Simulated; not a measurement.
# AcP3 (AuCu3 type): from the first guess to the electronic structure

Aim: bring AcP3 (AuCu3 type) to zero pressure, then compute its bands, density of states and charges. This structure was made by substitution into a known type, so it needn't be the compound's stable form.

Method: DFT PBEsol, scalar-relativistic, plane waves, PAW.

## 1. Starting point

It takes space group Pm-3m (No. 221, cubic). The conventional cell has a = 4.685 Å, b = 4.685 Å, c = 4.685 Å, α = 90.00°, β = 90.00°, γ = 90.00°. Ac (site symmetry m-3m) has 12 P at 3.31 Å as nearest neighbours. P (site symmetry 4/mmm) is surrounded by 4 Ac at 3.31 Å and 8 P at 3.31 Å.

Structure file:

```
CELL_PARAMETERS angstrom
4.68544 0.00000 0.00000
0.00000 4.68544 0.00000
0.00000 0.00000 4.68544
ATOMIC_POSITIONS crystal
Ac 0.00000 0.00000 0.00000
P 0.00000 0.50000 0.50000
P 0.50000 0.50000 0.00000
P 0.50000 0.00000 0.50000
```

## 2. The first run (PBEsol, 4×4×4 mesh)

The input, input.yaml:

```yaml
crystal:
  lattice:
    - [4.6854355234, 0.0, 0.0]
    - [0.0, 4.6854355234, 0.0]
    - [0.0, 0.0, 4.6854355234]
  atoms:
    - { symbol: Ac, position: [0.0, 0.0, 0.0] }
    - { symbol: P, position: [0.0, 0.5, 0.5] }
    - { symbol: P, position: [0.5, 0.5, 0.0] }
    - { symbol: P, position: [0.5, 0.0, 0.5] }
basis:
  ecutwfc: 600
  ecutrho_ratio: 5
kpoints:
  mp_grid: { grid: [4, 4, 4] }
hamiltonian:
  xc: pbesol
scf:
  occupations: { method: gaussian, width: 0.05 }
output:
  forces: true
  stress: true
  eigenvalues: true
```

Command:

```sh
dft run input.yaml --threads 4 --pin off --max-ram 4096MiB --backend cpu --events-out ev --progress --plain --runs-dir out
```

The log of the run (excerpt; [...] marks lines left out):

```text
Warning: RAYON_NUM_THREADS=4 ignored (pool sized by the plan → 4); use --threads N
[...]
Pseudopotentials: kind: paw
Pseudopotential: Ac, paw, valence charge 21, recommended cutoff 590 eV (normal), Ac.paw
Pseudopotential: P, paw, valence charge 5, recommended cutoff 420 eV (normal), P.paw
Functional definition: PBEsol
[...]
Crystal: 4 atoms, lattice volume = 102.861 Å³
Basis set: ecut = 600 eV, 3407 PW (Γ), exchange–correlation on 90×90×90 points (8 copies of the dense FFT grid, shifted against one another)
Bands: 22, of which v1, the nominal top of the filled ones, is band 18 counted from 1 (17 counted from 0)
Symmetry: 48 space group operations
Space group: Pm-3m (ITA 221), of the structure as read, at distance tolerance 4.7e-5 Å
k-points: 10 of 64
[...]
SCF iter   1: F=—  HF=-18080.088720 eV  |F-HF|=—  |Δ(HF+E_count)|=         —  Δρ=3.81e-2  dr2=3.86e0  ethr=3.10e-3  ⟨swp⟩=12.2  Hψ=1458  notcnv=0
[...]
SCF iter   7: F=-18079.023583 eV  HF=-18079.023583 eV  |F-HF|=4.33e-9  |Δ(HF+E_count)|=   2.32e-7  Δρ=4.00e-6  dr2=1.38e-8  ethr=2.78e-10  ⟨swp⟩=11.4  Hψ=1446  notcnv=0
[...]
SCF converged after 7 iterations
Free energy (F): -18079.023583 eV
[...]
E sigma→0 (E₀):  -18079.021170 eV
Entropy (-TS):   -0.004827 eV (-1.207 meV/atom)
Fermi energy:    8.874812 eV
[...]
--- Forces (eV/Å), atoms counted from 1 ---
  atom   1  Ac     0.00000000     0.00000000     0.00000000
  atom   2  P      0.00000000    -0.00000000    -0.00000000
  atom   3  P     -0.00000000    -0.00000000     0.00000000
  atom   4  P     -0.00000000    -0.00000000    -0.00000000
[...]
--- Stress (GPa, compression-positive) ---
      -12.777206       0.000000       0.000000
        0.000000     -12.777206       0.000000
        0.000000       0.000000     -12.777206
  P = ⅓ Tr σ = -12.7772 GPa (-127.772 kbar)
--- Band table (eV; the first three rows and the last of 10) ---
  k-point 0: bands = ["-65.1495", "-65.1495", "-65.1460", "-65.1460", "-65.1460", "-25.9788", "-5.6934", "-5.6934", "-5.6934", "-2.4771", "0.5204", "0.5204", "6.0234", "6.0234", "6.0234", "8.3209", "8.3209", "8.3209", "10.4731", "10.4731", "10.9654", "10.9654"]
[...]
```

Run time: 1.1 s. Hardware: 4 threads of Arm Neoverse V2, shared host; peak memory 0.58 GiB.

This gives: volume 25.715 Å³/atom, pressure -12.78 GPa, a metal on this mesh.

## 3. Stepping to 24.429 Å³/atom (PBEsol, 4×4×4 mesh)

Edit input.yaml of step 2 so:

```diff
@@ -2,5 +2,5 @@
   lattice:
-    - [4.6854355234, 0.0, 0.0]
-    - [0.0, 4.6854355234, 0.0]
-    - [0.0, 0.0, 4.6854355234]
+    - [4.6060060173, 0.0, 0.0]
+    - [0.0, 4.6060060173, 0.0]
+    - [0.0, 0.0, 4.6060060173]
   atoms:
```

Command:

```sh
dft run input.yaml --threads 4 --pin off --max-ram 4096MiB --backend cpu --events-out ev --progress --plain --runs-dir out
```

The log of the run (excerpt; [...] marks lines left out):

```text
Warning: RAYON_NUM_THREADS=4 ignored (pool sized by the plan → 4); use --threads N
[...]
[... 4 set-up lines as earlier in the session ...]
[...]
Crystal: 4 atoms, lattice volume = 97.718 Å³
Basis set: ecut = 600 eV, 3239 PW (Γ), exchange–correlation on 90×90×90 points (8 copies of the dense FFT grid, shifted against one another)
Bands: 22, of which v1, the nominal top of the filled ones, is band 18 counted from 1 (17 counted from 0)
[... 1 set-up line as earlier in the session ...]
Space group: Pm-3m (ITA 221), of the structure as read, at distance tolerance 4.6e-5 Å
k-points: 10 of 64
[...]
SCF iter   1: F=—  HF=-18080.535257 eV  |F-HF|=—  |Δ(HF+E_count)|=         —  Δρ=4.06e-2  dr2=4.22e0  ethr=3.10e-3  ⟨swp⟩=11.2  Hψ=1398  notcnv=0
[...]
SCF iter   7: F=-18079.410335 eV  HF=-18079.410335 eV  |F-HF|=5.41e-8  |Δ(HF+E_count)|=   2.12e-7  Δρ=7.31e-6  dr2=9.70e-8  ethr=2.78e-10  ⟨swp⟩=11.4  Hψ=1508  notcnv=0
[...]
SCF converged after 7 iterations
Free energy (F): -18079.410335 eV
[...]
E sigma→0 (E₀):  -18079.407904 eV
Entropy (-TS):   -0.004861 eV (-1.215 meV/atom)
Fermi energy:    9.507029 eV
[...]
--- Forces (eV/Å), atoms counted from 1 ---
  atom   1  Ac    -0.00000000     0.00000000    -0.00000000
  atom   2  P      0.00000000    -0.00000000    -0.00000000
  atom   3  P     -0.00000000    -0.00000000    -0.00000000
  atom   4  P      0.00000000    -0.00000000     0.00000000
[...]
--- Stress (GPa, compression-positive) ---
      -11.228030      -0.000000       0.000000
       -0.000000     -11.228030       0.000000
        0.000000       0.000000     -11.228030
  P = ⅓ Tr σ = -11.2280 GPa (-112.280 kbar)
--- Band table (eV; the first three rows and the last of 10) ---
[... band rows left out ...]
[...]
```

Wall time 1 s (4 threads of Arm Neoverse V2, shared host); peak memory 0.56 GiB.

Result: volume 24.429 Å³/atom, pressure -11.23 GPa, no gap.

## 4. Volume 23.208 Å³/atom (PBEsol, 4×4×4 mesh)

Edit input.yaml of step 3 so:

```diff
@@ -2,5 +2,5 @@
   lattice:
-    - [4.6060060173, 0.0, 0.0]
-    - [0.0, 4.6060060173, 0.0]
-    - [0.0, 0.0, 4.6060060173]
+    - [4.5279230342, 0.0, 0.0]
+    - [0.0, 4.5279230342, 0.0]
+    - [0.0, 0.0, 4.5279230342]
   atoms:
```

Command:

```sh
dft run input.yaml --threads 4 --pin off --max-ram 4096MiB --backend cpu --events-out ev --progress --plain --runs-dir out
```

The log of the run (excerpt; [...] marks lines left out):

```text
Warning: RAYON_NUM_THREADS=4 ignored (pool sized by the plan → 4); use --threads N
[...]
[... 4 set-up lines as earlier in the session ...]
[...]
Crystal: 4 atoms, lattice volume = 92.832 Å³
Basis set: ecut = 600 eV, 3071 PW (Γ), exchange–correlation on 90×90×90 points (8 copies of the dense FFT grid, shifted against one another)
Bands: 22, of which v1, the nominal top of the filled ones, is band 18 counted from 1 (17 counted from 0)
[... 1 set-up line as earlier in the session ...]
Space group: Pm-3m (ITA 221), of the structure as read, at distance tolerance 4.5e-5 Å
k-points: 10 of 64
[...]
SCF iter   1: F=—  HF=-18080.911535 eV  |F-HF|=—  |Δ(HF+E_count)|=         —  Δρ=4.25e-2  dr2=4.44e0  ethr=3.10e-3  ⟨swp⟩=11.3  Hψ=1406  notcnv=0
[...]
SCF iter   9: F=-18079.724098 eV  HF=-18079.724098 eV  |F-HF|=2.55e-9  |Δ(HF+E_count)|=   6.36e-8  Δρ=1.29e-6  dr2=3.55e-9  ethr=2.78e-10  ⟨swp⟩=9.4  Hψ=1254  notcnv=0
[...]
SCF converged after 9 iterations
Free energy (F): -18079.724098 eV
[...]
E sigma→0 (E₀):  -18079.720820 eV
Entropy (-TS):   -0.006555 eV (-1.639 meV/atom)
Fermi energy:    10.177845 eV
[...]
--- Forces (eV/Å), atoms counted from 1 ---
  atom   1  Ac    -0.00000000    -0.00000000    -0.00000000
  atom   2  P      0.00000000    -0.00000000     0.00000000
  atom   3  P      0.00000000     0.00000000    -0.00000000
  atom   4  P      0.00000000    -0.00000000     0.00000000
[...]
--- Stress (GPa, compression-positive) ---
       -9.305325      -0.000000       0.000000
        0.000000      -9.305325       0.000000
        0.000000       0.000000      -9.305325
  P = ⅓ Tr σ = -9.3053 GPa (-93.053 kbar)
--- Band table (eV; the first three rows and the last of 10) ---
[... band rows left out ...]
[...]
```

Run time: 1.1 s. Hardware: 4 threads of Arm Neoverse V2, shared host; peak memory 0.55 GiB.

In short: volume 23.208 Å³/atom, pressure -9.31 GPa, a metal on this mesh.

## 5. Next volume: 22.048 Å³/atom (PBEsol, 4×4×4 mesh)

Edit input.yaml of step 4 so:

```diff
@@ -2,5 +2,5 @@
   lattice:
-    - [4.5279230342, 0.0, 0.0]
-    - [0.0, 4.5279230342, 0.0]
-    - [0.0, 0.0, 4.5279230342]
+    - [4.4511637472, 0.0, 0.0]
+    - [0.0, 4.4511637472, 0.0]
+    - [0.0, 0.0, 4.4511637472]
   atoms:
```

Command:

```sh
dft run input.yaml --threads 4 --pin off --max-ram 4096MiB --backend cpu --events-out ev --progress --plain --runs-dir out
```

The log of the run (excerpt; [...] marks lines left out):

```text
Warning: RAYON_NUM_THREADS=4 ignored (pool sized by the plan → 4); use --threads N
[...]
[... 4 set-up lines as earlier in the session ...]
[...]
Crystal: 4 atoms, lattice volume = 88.190 Å³
Basis set: ecut = 600 eV, 2945 PW (Γ), exchange–correlation on 80×80×80 points (8 copies of the dense FFT grid, shifted against one another)
Bands: 22, of which v1, the nominal top of the filled ones, is band 18 counted from 1 (17 counted from 0)
[... 2 set-up lines as earlier in the session ...]
k-points: 10 of 64
[...]
SCF iter   1: F=—  HF=-18081.219379 eV  |F-HF|=—  |Δ(HF+E_count)|=         —  Δρ=4.36e-2  dr2=4.46e0  ethr=3.10e-3  ⟨swp⟩=10.7  Hψ=1399  notcnv=0
[...]
SCF iter   8: F=-18079.961833 eV  HF=-18079.961833 eV  |F-HF|=1.08e-9  |Δ(HF+E_count)|=   1.89e-8  Δρ=2.33e-6  dr2=3.41e-9  ethr=2.78e-10  ⟨swp⟩=10.8  Hψ=1442  notcnv=0
[...]
SCF converged after 8 iterations
Free energy (F): -18079.961833 eV
[...]
E sigma→0 (E₀):  -18079.959376 eV
Entropy (-TS):   -0.004914 eV (-1.228 meV/atom)
Fermi energy:    10.929499 eV
[...]
--- Forces (eV/Å), atoms counted from 1 ---
  atom   1  Ac    -0.00000000     0.00000000     0.00000000
  atom   2  P      0.00000000     0.00000000     0.00000000
  atom   3  P      0.00000000    -0.00000000     0.00000000
  atom   4  P      0.00000000    -0.00000000     0.00000000
[...]
--- Stress (GPa, compression-positive) ---
       -6.920707       0.000000       0.000000
        0.000000      -6.920707       0.000000
        0.000000       0.000000      -6.920707
  P = ⅓ Tr σ = -6.9207 GPa (-69.207 kbar)
--- Band table (eV; the first three rows and the last of 10) ---
[... band rows left out ...]
[...]
```

Run time: 0.95 s. Hardware: 4 threads of Arm Neoverse V2, shared host; peak memory 0.52 GiB.

This gives: volume 22.048 Å³/atom, pressure -6.92 GPa, metallic.

## 6. Stepping to 20.945 Å³/atom (PBEsol, 4×4×4 mesh)

Edit input.yaml of step 5 so:

```diff
@@ -2,5 +2,5 @@
   lattice:
-    - [4.4511637472, 0.0, 0.0]
-    - [0.0, 4.4511637472, 0.0]
-    - [0.0, 0.0, 4.4511637472]
+    - [4.3757057164, 0.0, 0.0]
+    - [0.0, 4.3757057164, 0.0]
+    - [0.0, 0.0, 4.3757057164]
   atoms:
```

Command:

```sh
dft run input.yaml --threads 4 --pin off --max-ram 4096MiB --backend cpu --events-out ev --progress --plain --runs-dir out
```

The log of the run (excerpt; [...] marks lines left out):

```text
Warning: RAYON_NUM_THREADS=4 ignored (pool sized by the plan → 4); use --threads N
[...]
[... 4 set-up lines as earlier in the session ...]
[...]
Crystal: 4 atoms, lattice volume = 83.781 Å³
Basis set: ecut = 600 eV, 2801 PW (Γ), exchange–correlation on 80×80×80 points (8 copies of the dense FFT grid, shifted against one another)
Bands: 22, of which v1, the nominal top of the filled ones, is band 18 counted from 1 (17 counted from 0)
[... 1 set-up line as earlier in the session ...]
Space group: Pm-3m (ITA 221), of the structure as read, at distance tolerance 4.4e-5 Å
k-points: 10 of 64
[...]
SCF iter   1: F=—  HF=-18081.455283 eV  |F-HF|=—  |Δ(HF+E_count)|=         —  Δρ=4.49e-2  dr2=4.52e0  ethr=3.10e-3  ⟨swp⟩=10.9  Hψ=1398  notcnv=0
[...]
SCF iter   7: F=-18080.108954 eV  HF=-18080.108954 eV  |F-HF|=2.71e-8  |Δ(HF+E_count)|=   4.20e-7  Δρ=9.56e-6  dr2=8.06e-8  ethr=2.78e-10  ⟨swp⟩=9.0  Hψ=1522  notcnv=0
[...]
SCF converged after 7 iterations
Free energy (F): -18080.108954 eV
[...]
E sigma→0 (E₀):  -18080.106543 eV
Entropy (-TS):   -0.004821 eV (-1.205 meV/atom)
Fermi energy:    11.744474 eV
[...]
--- Forces (eV/Å), atoms counted from 1 ---
  atom   1  Ac    -0.00000000    -0.00000000     0.00000000
  atom   2  P      0.00000000    -0.00000000    -0.00000000
  atom   3  P     -0.00000000    -0.00000000     0.00000000
  atom   4  P     -0.00000000    -0.00000000     0.00000000
[...]
--- Stress (GPa, compression-positive) ---
       -3.612438      -0.000000       0.000000
       -0.000000      -3.612438      -0.000000
        0.000000       0.000000      -3.612438
  P = ⅓ Tr σ = -3.6124 GPa (-36.124 kbar)
--- Band table (eV; the first three rows and the last of 10) ---
[... band rows left out ...]
[...]
```

Run time: 0.88 s. Hardware: 4 threads of Arm Neoverse V2, shared host; peak memory 0.51 GiB.

In short: volume 20.945 Å³/atom, pressure -3.61 GPa, a metal on this mesh.

## 7. Next volume: 20.021 Å³/atom (PBEsol, 4×4×4 mesh)

Edit input.yaml of step 6 so:

```diff
@@ -2,5 +2,5 @@
   lattice:
-    - [4.3757057164, 0.0, 0.0]
-    - [0.0, 4.3757057164, 0.0]
-    - [0.0, 0.0, 4.3757057164]
+    - [4.3104013641, 0.0, 0.0]
+    - [0.0, 4.3104013641, 0.0]
+    - [0.0, 0.0, 4.3104013641]
   atoms:
```

Command:

```sh
dft run input.yaml --threads 4 --pin off --max-ram 4096MiB --backend cpu --events-out ev --progress --plain --runs-dir out
```

The log of the run (excerpt; [...] marks lines left out):

```text
Warning: RAYON_NUM_THREADS=4 ignored (pool sized by the plan → 4); use --threads N
[...]
[... 4 set-up lines as earlier in the session ...]
[...]
Crystal: 4 atoms, lattice volume = 80.085 Å³
Basis set: ecut = 600 eV, 2721 PW (Γ), exchange–correlation on 80×80×80 points (8 copies of the dense FFT grid, shifted against one another)
Bands: 22, of which v1, the nominal top of the filled ones, is band 18 counted from 1 (17 counted from 0)
[... 1 set-up line as earlier in the session ...]
Space group: Pm-3m (ITA 221), of the structure as read, at distance tolerance 4.3e-5 Å
k-points: 10 of 64
[...]
SCF iter   1: F=—  HF=-18081.581211 eV  |F-HF|=—  |Δ(HF+E_count)|=         —  Δρ=4.63e-2  dr2=4.62e0  ethr=3.10e-3  ⟨swp⟩=10.0  Hψ=1289  notcnv=0
[...]
SCF iter   7: F=-18080.152501 eV  HF=-18080.152501 eV  |F-HF|=2.32e-8  |Δ(HF+E_count)|=   4.96e-8  Δρ=6.99e-6  dr2=5.58e-8  ethr=2.78e-10  ⟨swp⟩=10.0  Hψ=1394  notcnv=0
[...]
SCF converged after 7 iterations
Free energy (F): -18080.152501 eV
[...]
E sigma→0 (E₀):  -18080.150090 eV
Entropy (-TS):   -0.004821 eV (-1.205 meV/atom)
Fermi energy:    12.494352 eV
[...]
--- Forces (eV/Å), atoms counted from 1 ---
  atom   1  Ac    -0.00000000     0.00000000    -0.00000000
  atom   2  P      0.00000000    -0.00000000    -0.00000000
  atom   3  P      0.00000000    -0.00000000     0.00000000
  atom   4  P      0.00000000    -0.00000000    -0.00000000
[...]
--- Stress (GPa, compression-positive) ---
       -0.023719       0.000000       0.000000
        0.000000      -0.023719       0.000000
        0.000000       0.000000      -0.023719
  P = ⅓ Tr σ = -0.0237 GPa (-0.237 kbar)
--- Band table (eV; the first three rows and the last of 10) ---
[... band rows left out ...]
[...]
```

Wall time 0.86 s (4 threads of Arm Neoverse V2, shared host); peak memory 0.5 GiB.

This gives: volume 20.021 Å³/atom, pressure -0.02 GPa, metallic.

## 8. The same volume on a finer mesh

Edit input.yaml of step 7 so:

```diff
@@ -14,3 +14,3 @@
 kpoints:
-  mp_grid: { grid: [4, 4, 4] }
+  mp_grid: { grid: [8, 8, 8] }
 hamiltonian:
```

Command:

```sh
dft run input.yaml --threads 4 --pin off --max-ram 4096MiB --backend cpu --events-out ev --progress --plain --runs-dir out
```

The log of the run (excerpt; [...] marks lines left out):

```text
Warning: RAYON_NUM_THREADS=4 ignored (pool sized by the plan → 4); use --threads N
[...]
[... 4 set-up lines as earlier in the session ...]
[...]
Crystal: 4 atoms, lattice volume = 80.085 Å³
Basis set: ecut = 600 eV, 2721 PW (Γ), exchange–correlation on 80×80×80 points (8 copies of the dense FFT grid, shifted against one another)
Bands: 22, of which v1, the nominal top of the filled ones, is band 18 counted from 1 (17 counted from 0)
[... 2 set-up lines as earlier in the session ...]
k-points: 35 of 512
[...]
SCF iter   1: F=—  HF=-18081.723927 eV  |F-HF|=—  |Δ(HF+E_count)|=         —  Δρ=4.84e-2  dr2=5.07e0  ethr=3.10e-3  ⟨swp⟩=10.8  Hψ=4909  notcnv=0
[...]
SCF iter   7: F=-18080.101407 eV  HF=-18080.101407 eV  |F-HF|=1.66e-9  |Δ(HF+E_count)|=   6.86e-8  Δρ=3.92e-6  dr2=6.53e-9  ethr=2.78e-10  ⟨swp⟩=10.3  Hψ=4959  notcnv=0
[...]
SCF converged after 7 iterations
Free energy (F): -18080.101407 eV
[...]
E sigma→0 (E₀):  -18080.100309 eV
Entropy (-TS):   -0.002197 eV (-0.549 meV/atom)
Fermi energy:    12.282734 eV
[...]
--- Forces (eV/Å), atoms counted from 1 ---
  atom   1  Ac    -0.00000000     0.00000000    -0.00000000
  atom   2  P      0.00000000     0.00000000    -0.00000000
  atom   3  P     -0.00000000    -0.00000000    -0.00000000
  atom   4  P     -0.00000000    -0.00000000     0.00000000
[...]
--- Stress (GPa, compression-positive) ---
        0.369274      -0.000000      -0.000000
        0.000000       0.369274       0.000000
       -0.000000       0.000000       0.369274
  P = ⅓ Tr σ = 0.3693 GPa (3.693 kbar)
--- Band table (eV; the first three rows and the last of 35) ---
[... band rows left out ...]
[...]
```

Run time: 2.1 s. Hardware: 4 threads of Arm Neoverse V2, shared host; peak memory 0.56 GiB.

Result: volume 20.021 Å³/atom, pressure 0.37 GPa, no gap.

## 9. Volume 20.101 Å³/atom

Edit input.yaml of step 8 so:

```diff
@@ -2,5 +2,5 @@
   lattice:
-    - [4.3104013641, 0.0, 0.0]
-    - [0.0, 4.3104013641, 0.0]
-    - [0.0, 0.0, 4.3104013641]
+    - [4.31614092, 0.0, 0.0]
+    - [0.0, 4.31614092, 0.0]
+    - [0.0, 0.0, 4.31614092]
   atoms:
```

Command:

```sh
dft run input.yaml --threads 4 --pin off --max-ram 4096MiB --backend cpu --events-out ev --progress --plain --runs-dir out
```

The log of the run (excerpt; [...] marks lines left out):

```text
Warning: RAYON_NUM_THREADS=4 ignored (pool sized by the plan → 4); use --threads N
[...]
[... 4 set-up lines as earlier in the session ...]
[...]
Crystal: 4 atoms, lattice volume = 80.406 Å³
Basis set: ecut = 600 eV, 2721 PW (Γ), exchange–correlation on 80×80×80 points (8 copies of the dense FFT grid, shifted against one another)
Bands: 22, of which v1, the nominal top of the filled ones, is band 18 counted from 1 (17 counted from 0)
[... 2 set-up lines as earlier in the session ...]
k-points: 35 of 512
[...]
SCF iter   1: F=—  HF=-18081.717446 eV  |F-HF|=—  |Δ(HF+E_count)|=         —  Δρ=4.82e-2  dr2=5.05e0  ethr=3.10e-3  ⟨swp⟩=11.0  Hψ=4967  notcnv=0
[...]
SCF iter   7: F=-18080.101804 eV  HF=-18080.101804 eV  |F-HF|=1.59e-9  |Δ(HF+E_count)|=   6.90e-8  Δρ=3.98e-6  dr2=6.68e-9  ethr=2.78e-10  ⟨swp⟩=10.4  Hψ=4964  notcnv=0
[...]
SCF converged after 7 iterations
Free energy (F): -18080.101804 eV
[...]
E sigma→0 (E₀):  -18080.100760 eV
Entropy (-TS):   -0.002088 eV (-0.522 meV/atom)
Fermi energy:    12.220897 eV
[...]
--- Forces (eV/Å), atoms counted from 1 ---
  atom   1  Ac    -0.00000000     0.00000000     0.00000000
  atom   2  P      0.00000000     0.00000000     0.00000000
  atom   3  P      0.00000000    -0.00000000    -0.00000000
  atom   4  P      0.00000000     0.00000000    -0.00000000
[...]
--- Stress (GPa, compression-positive) ---
        0.028458       0.000000      -0.000000
       -0.000000       0.028458       0.000000
        0.000000       0.000000       0.028458
  P = ⅓ Tr σ = 0.0285 GPa (0.285 kbar)
--- Band table (eV; the first three rows and the last of 35) ---
[... band rows left out ...]
[...]
```

It took 2.1 s on 4 threads of Arm Neoverse V2, shared host; peak memory 0.56 GiB.

Result: volume 20.101 Å³/atom, pressure 0.03 GPa, a metal on this mesh.

## 10. The way to zero pressure

```tsv
step	level	mesh	relaxed	volume (Å³/atom)	pressure (GPa)
2	PBEsol	4×4×4	nothing	25.715	-12.78
3	PBEsol	4×4×4	nothing	24.429	-11.23
4	PBEsol	4×4×4	nothing	23.208	-9.31
5	PBEsol	4×4×4	nothing	22.048	-6.92
6	PBEsol	4×4×4	nothing	20.945	-3.61
7	PBEsol	4×4×4	nothing	20.021	-0.02
8	PBEsol	8×8×8	nothing	20.021	0.37
9	PBEsol	8×8×8	nothing	20.101	0.03
```

The cell before and after:

| cell as typed | before | after | change |
| --- | --- | --- | --- |
| a (Å) | 4.685 | 4.316 | -7.9 % |
| b (Å) | 4.685 | 4.316 | -7.9 % |
| c (Å) | 4.685 | 4.316 | -7.9 % |
| volume (Å³/atom) | 25.715 | 20.101 | -21.8 % |
| shortest distance (Å) | 3.313 | 3.052 | -7.9 % |
| space group | Pm-3m | Pm-3m | same |

(Continued in part 2 of 2.)
